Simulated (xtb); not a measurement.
**GFN2-xTB run of C2H6InO2 (SMILES C[O][In][O]C)**

Aim: the vertical doublet–quartet gap of C2H6InO2 at GFN2-xTB, from 2 runs. 

The calculation is run with xtb 6.7.1.

9 further runs of the same task are left out: 9 set aside as unsound or not needed.

### Step 1. The molecule

C2H6InO2: 11 atoms, total charge 0, spin state doublet. As SMILES, `C[O][In][O]C`. Geometry: relaxed at PBE0-D4/def2-TZVP. This is one conformer, not always the lowest.

Bond lengths: C1–O2 1.407 Å, O2–In3 2.008 Å, In3–O4 2.020 Å, O4–C5 1.397 Å, C1–H6 1.098 Å, C1–H7 1.098 Å, C1–H8 1.097 Å, C5–H9 1.097 Å, C5–H10 1.098 Å, C5–H11 1.098 Å. Some angles: C1–O2–In3 119.8°, O2–In3–O4 111.1°, In3–O4–C5 127.3°, O2–C1–H6 111.6°, O2–C1–H7 113.7°, O2–C1–H8 108.4°, O4–C5–H9 108.1°, O4–C5–H10 112.9°, O4–C5–H11 113.0°, H6–C1–H7 107.6°.

### Step 2. Energy and gradient at GFN2-xTB

Input file in.coord:

```
$coord angs
    -0.9084000    -0.8320000     2.0969000  C
     0.2917000    -1.4807000     1.7523000  O
     1.3190000    -0.8865000     0.1326000  In
     0.2609000     0.4517000    -0.9490000  O
     0.6337000     1.0471000    -2.1564000  C
    -0.7307000     0.0142000     2.7737000  H
    -1.4700000    -0.4546000     1.2326000  H
    -1.5513000    -1.5494000     2.6215000  H
    -0.1680000     1.7314000    -2.4602000  H
     0.7679000     0.3201000    -2.9683000  H
     1.5551000     1.6389000    -2.0757000  H
$end
```

The run is started by

```sh
xtb --json --grad --uhf 1 --gfn 2 -P 1 -- in.coord | tee xtb.out
```

What it wrote:

```text
* xtb version 6.7.1
[...]
          :  # basis functions                  32          :
[...]
          :  # electrons                        29          :
[...]
          :  Hamiltonian                  GFN2-xTB          :
[...]
          :  net charge                          0          :
          :  unpaired electrons                  1          :
[...]
   *** convergence criteria satisfied after 12 iterations ***
[...]
         ::                     SUMMARY                     ::
         :::::::::::::::::::::::::::::::::::::::::::::::::::::
         :: total energy             -16.679398844621 Eh    ::
         :: gradient norm              0.036921110796 Eh/a0 ::
         :: HOMO-LUMO gap              5.923851305248 eV    ::
         ::.................................................::
         :: SCC energy               -16.793700135254 Eh    ::
         :: -> isotropic ES            0.057339519403 Eh    ::
         :: -> anisotropic ES          0.004813997321 Eh    ::
         :: -> anisotropic XC          0.001782394893 Eh    ::
         :: -> dispersion             -0.005405156572 Eh    ::
         :: repulsion energy           0.114301290633 Eh    ::
         :: add. restraining           0.000000000000 Eh    ::
         :: total charge               0.000000000474 e     ::
         :::::::::::::::::::::::::::::::::::::::::::::::::::::
[...]
        15        1.0000           -0.3657849              -9.9535 (HOMO)
        16                         -0.1480874              -4.0297 (LUMO)
[...]
     #   Z          covCN         q      C6AA      α(0)
     1   6 C        3.752     0.050    19.796     6.345
     2   8 O        1.597    -0.402    20.914     6.172
     3  49 In       1.690     0.421   359.654    42.419
     4   8 O        1.597    -0.414    21.147     6.206
     5   6 C        3.687     0.054    19.856     6.379
     6   1 H        0.923     0.037     2.484     2.465
     7   1 H        0.924     0.059     2.213     2.327
     8   1 H        0.924     0.062     2.175     2.306
     9   1 H        0.924     0.062     2.181     2.310
    10   1 H        0.923     0.035     2.514     2.480
    11   1 H        0.923     0.035     2.514     2.480
[...]
     #   Z sym  total        # sym  WBO       # sym  WBO       # sym  WBO
 ---------------------------------------------------------------------------
     1   6 C    3.965 --     2 O    1.035     6 H    0.973     7 H    0.947
                             8 H    0.942
     2   8 O    2.095 --     1 C    1.035     3 In   0.828     4 O    0.168
     3  49 In   1.842 --     4 O    0.836     2 O    0.828
     4   8 O    2.123 --     5 C    1.037     3 In   0.836     2 O    0.168
     5   6 C    3.966 --     4 O    1.037    11 H    0.968    10 H    0.968
                             9 H    0.941
     6   1 H    0.999 --     1 C    0.973
     7   1 H    0.996 --     1 C    0.947
     8   1 H    0.991 --     1 C    0.942
     9   1 H    0.972 --     5 C    0.941
    10   1 H    0.998 --     5 C    0.968
    11   1 H    0.998 --     5 C    0.968
[...]
molecular dipole:
                 x           y           z       tot (Debye)
 q only:        0.342       0.194      -0.486
   full:        0.339       0.307      -0.625       1.969
molecular quadrupole (traceless):
[...]
          | TOTAL ENERGY              -16.679398844621 Eh   |
          | GRADIENT NORM               0.036921110796 Eh/α |
          | HOMO-LUMO GAP               5.923851305248 eV   |
           -------------------------------------------------
[...]
```

Standard error:

```text
normal termination of xtb
```

It took 0.056 s on 1 thread of Intel Xeon Platinum 8259CL at 2.50GHz (Skylake/Cascade Lake), shared host.

### Step 3. The quartet, same level

Input file coord:

```
$coord angs
    -0.9084000    -0.8320000     2.0969000  C
     0.2917000    -1.4807000     1.7523000  O
     1.3190000    -0.8865000     0.1326000  In
     0.2609000     0.4517000    -0.9490000  O
     0.6337000     1.0471000    -2.1564000  C
    -0.7307000     0.0142000     2.7737000  H
    -1.4700000    -0.4546000     1.2326000  H
    -1.5513000    -1.5494000     2.6215000  H
    -0.1680000     1.7314000    -2.4602000  H
     0.7679000     0.3201000    -2.9683000  H
     1.5551000     1.6389000    -2.0757000  H
$end
```

The run is started by

```sh
xtb coord --uhf 3 --grad --gfn2 --json | tee coord.out
```

What it wrote, cut to the lines that bear on the results:

```text
* xtb version 6.7.1
[...]
          :  # basis functions                  32          :
[...]
          :  # electrons                        29          :
[...]
          :  Hamiltonian                  GFN2-xTB          :
[...]
          :  net charge                          0          :
          :  unpaired electrons                  3          :
[...]
   *** convergence criteria satisfied after 25 iterations ***
[...]
         ::                     SUMMARY                     ::
         :::::::::::::::::::::::::::::::::::::::::::::::::::::
         :: total energy             -16.400938638111 Eh    ::
         :: gradient norm              0.108262306594 Eh/a0 ::
         :: HOMO-LUMO gap              1.959621642028 eV    ::
         ::.................................................::
         :: SCC energy               -16.515239928744 Eh    ::
         :: -> isotropic ES            0.037130671603 Eh    ::
         :: -> anisotropic ES         -0.000724296409 Eh    ::
         :: -> anisotropic XC          0.004084628609 Eh    ::
         :: -> dispersion             -0.005002929915 Eh    ::
         :: repulsion energy           0.114301290633 Eh    ::
         :: add. restraining           0.000000000000 Eh    ::
         :: total charge               0.000000000001 e     ::
         :::::::::::::::::::::::::::::::::::::::::::::::::::::
[...]
        16        1.0000           -0.1600578              -4.3554 (HOMO)
        17                         -0.0880430              -2.3958 (LUMO)
[...]
molecular dipole:
                 x           y           z       tot (Debye)
 q only:       -1.025       1.016      -0.399
   full:       -1.218       1.137      -0.431       4.373
molecular quadrupole (traceless):
[...]
          | TOTAL ENERGY              -16.400938638111 Eh   |
          | GRADIENT NORM               0.108262306594 Eh/α |
          | HOMO-LUMO GAP               1.959621642028 eV   |
           -------------------------------------------------
[...]
```

Standard error:

```text
normal termination of xtb
```

Wall time 0.051 s (1 thread of Intel Xeon Platinum 8259CL at 2.50GHz (Skylake/Cascade Lake), shared host).

### Step 4. Results

At GFN2-xTB:

| quantity | value |
| --- | --- |
| doublet: total energy | -16.67940 Eh |
| doublet: dipole moment | 1.97 D |
| doublet: HOMO energy (partly filled) | -9.95 eV |
| doublet: LUMO energy | -4.03 eV |
| doublet: dispersion energy | -14.19 kJ/mol |
| doublet: largest force on an atom | 1.256 eV/Å |
| doublet: mean polarisability (D4 model) | 81.9 bohr³ |
| quartet: total energy | -16.40094 Eh |
| quartet: dipole moment | 4.37 D |
| quartet: HOMO energy (partly filled) | -4.36 eV |
| quartet: LUMO energy | -2.40 eV |
| quartet: dispersion energy | -13.14 kJ/mol |
| quartet: largest force on an atom | 3.287 eV/Å |
| quartet: mean polarisability (D4 model) | 81.5 bohr³ |
| vertical energy of the quartet above the doublet | 7.577 eV |

What this shows: The method runs without spin polarisation, so open shells lack the exchange term that lowers high spin: such gaps come out too high and can have the wrong sign. The largest force (doublet) is 1.26 eV/Å: the shape isn't a stationary point for this species at this level. At this shape the quartet lies 7.58 eV (175 kcal/mol) above the doublet. Mulliken charges (doublet) run from -0.41 on O4 to +0.42 on In3. Mulliken charges (quartet) run from -0.27 on O4 to +0.11 on H6.
